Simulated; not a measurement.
A first try at an atomisation energy of C2H7OSb, SMILES CC[O][SbH2], using the program, Python API.

Run as a notebook:

In [1]:
```python
from collections import Counter

import dft as az
```

In [2]:
```python
def energy_of(molecule, charge=0, unpaired=0):
    calc = molecule.calculation().basis(gaussian="def2-SVPD").correlation("mp2").hubbard("C", "p", u_eff=4.0)
    if charge:
        calc = calc.charge(charge)
    if unpaired:
        calc = calc.spin("collinear", total=unpaired)
    return calc.run(threads=1).report["free_energy_ev"]
```

In [3]:
```python
molecule = (
    az.Crystal.molecule()
    .atom("C", [-0.5419, 1.3023, 0.9501])
    .atom("C", [-0.5123, 0.0069, 0.2184])
    .atom("O", [0.4872, 0.0567, -0.7455])
    .atom("Sb", [0.6487, -1.748, -1.6586])
    .atom("H", [-0.8021, 2.1509, 0.1923])
    .atom("H", [-1.404, 1.3338, 1.6923])
    .atom("H", [0.3975, 1.5643, 1.456])
    .atom("H", [-0.2655, -0.7688, 0.9628])
    .atom("H", [-1.4798, -0.1706, -0.236])
    .atom("H", [2.0459, -1.3244, -2.4993])
    .atom("H", [1.4918, -2.4602, -0.312])
)
```

In [4]:
```python
unpaired = {"C": 2, "O": 2, "Sb": 3, "H": 1}
counts = Counter(site.symbol for site in molecule.cartesian_sites)
atom_energy = {s: energy_of(az.Crystal.molecule().atom(s, (0, 0, 0)), 0, unpaired[s]) for s in counts}
whole = energy_of(molecule, 0, 0)
for s, e in atom_energy.items():
    print(f"{s:2s} x{counts[s]}  {e:14.5f} eV")
print(f"C2H7OSb: {whole:.5f} eV")
split = sum(counts[s] * e for s, e in atom_energy.items()) - whole
print(f"atomisation energy (no zero-point term): {split:.3f} eV, {split / sum(counts.values()):.3f} eV an atom")
```
```text
Traceback (most recent call last):
  File "<cell 4>", line 3, in <module>
    atom_energy = {s: energy_of(az.Crystal.molecule().atom(s, (0, 0, 0)), 0, unpaired[s]) for s in counts}
                      ~~~~~~~~~^^^^^^^^^^^^^^^^^^^^^^^^^^^^^^^^^^^^^^^^^^^^^^^^^^^^^^^^^^
  File "<cell 2>", line 7, in energy_of
    return calc.run(threads=1).report["free_energy_ev"]
           ~~~~~~~~^^^^^^^^^^^
  ...
dft.RefusalError: invalid value for `basis.gaussian`: such a run doesn't read hamiltonian.hubbard; remove what it names
```

What is wrong, and how is it mended?

The fault: a Hubbard U isn't read in a Gaussian basis. The change:

```diff
--- before
+++ after
@@
 def energy_of(molecule, charge=0, unpaired=0):
-    calc = molecule.calculation().basis(gaussian="def2-SVPD").correlation("mp2").hubbard("C", "p", u_eff=4.0)
+    calc = molecule.calculation().basis(gaussian="def2-SVPD").correlation("mp2")
     if charge:
```

Run as a notebook:

(earlier cells as before)

```python
def energy_of(molecule, charge=0, unpaired=0):
    calc = molecule.calculation().basis(gaussian="def2-SVPD").correlation("mp2")
    if charge:
        calc = calc.charge(charge)
    if unpaired:
        calc = calc.spin("collinear", total=unpaired)
    return calc.run(threads=1).report["free_energy_ev"]
```

```python
molecule = (
    az.Crystal.molecule()
    .atom("C", [-0.5419, 1.3023, 0.9501])
    .atom("C", [-0.5123, 0.0069, 0.2184])
    .atom("O", [0.4872, 0.0567, -0.7455])
    .atom("Sb", [0.6487, -1.748, -1.6586])
    .atom("H", [-0.8021, 2.1509, 0.1923])
    .atom("H", [-1.404, 1.3338, 1.6923])
    .atom("H", [0.3975, 1.5643, 1.456])
    .atom("H", [-0.2655, -0.7688, 0.9628])
    .atom("H", [-1.4798, -0.1706, -0.236])
    .atom("H", [2.0459, -1.3244, -2.4993])
    .atom("H", [1.4918, -2.4602, -0.312])
)
```

```python
unpaired = {"C": 2, "O": 2, "Sb": 3, "H": 1}
counts = Counter(site.symbol for site in molecule.cartesian_sites)
atom_energy = {s: energy_of(az.Crystal.molecule().atom(s, (0, 0, 0)), 0, unpaired[s]) for s in counts}
whole = energy_of(molecule, 0, 0)
for s, e in atom_energy.items():
    print(f"{s:2s} x{counts[s]}  {e:14.5f} eV")
print(f"C2H7OSb: {whole:.5f} eV")
split = sum(counts[s] * e for s, e in atom_energy.items()) - whole
print(f"atomisation energy (no zero-point term): {split:.3f} eV, {split / sum(counts.values()):.3f} eV an atom")
```

    C  x2     -1025.86273 eV
    O  x1     -2036.27028 eV
    Sb x1     -6512.82903 eV
    H  x7       -13.58606 eV
    C2H7OSb: -10732.69677 eV
    atomisation energy (no zero-point term): 36.770 eV, 3.343 eV an atom

What to keep in mind:
- Total energies depend on the basis set; only differences at equal settings carry meaning.
- The geometry is a force-field or estimated start, not a minimum of this method, and the basis set is short of its limit. All parts are taken at fixed geometry, without zero-point energy.
- def2 sets replace the cores of elements past krypton by effective core potentials.
- In double-zeta sets correlated atomisation energies come out some 10 to 15 % low.
- The spin-orbit lowering of heavy atoms is left out.
- It ran for 7.2 s on 1 thread of Arm Neoverse V2, with other jobs on the host, peak memory 0.42 GiB.
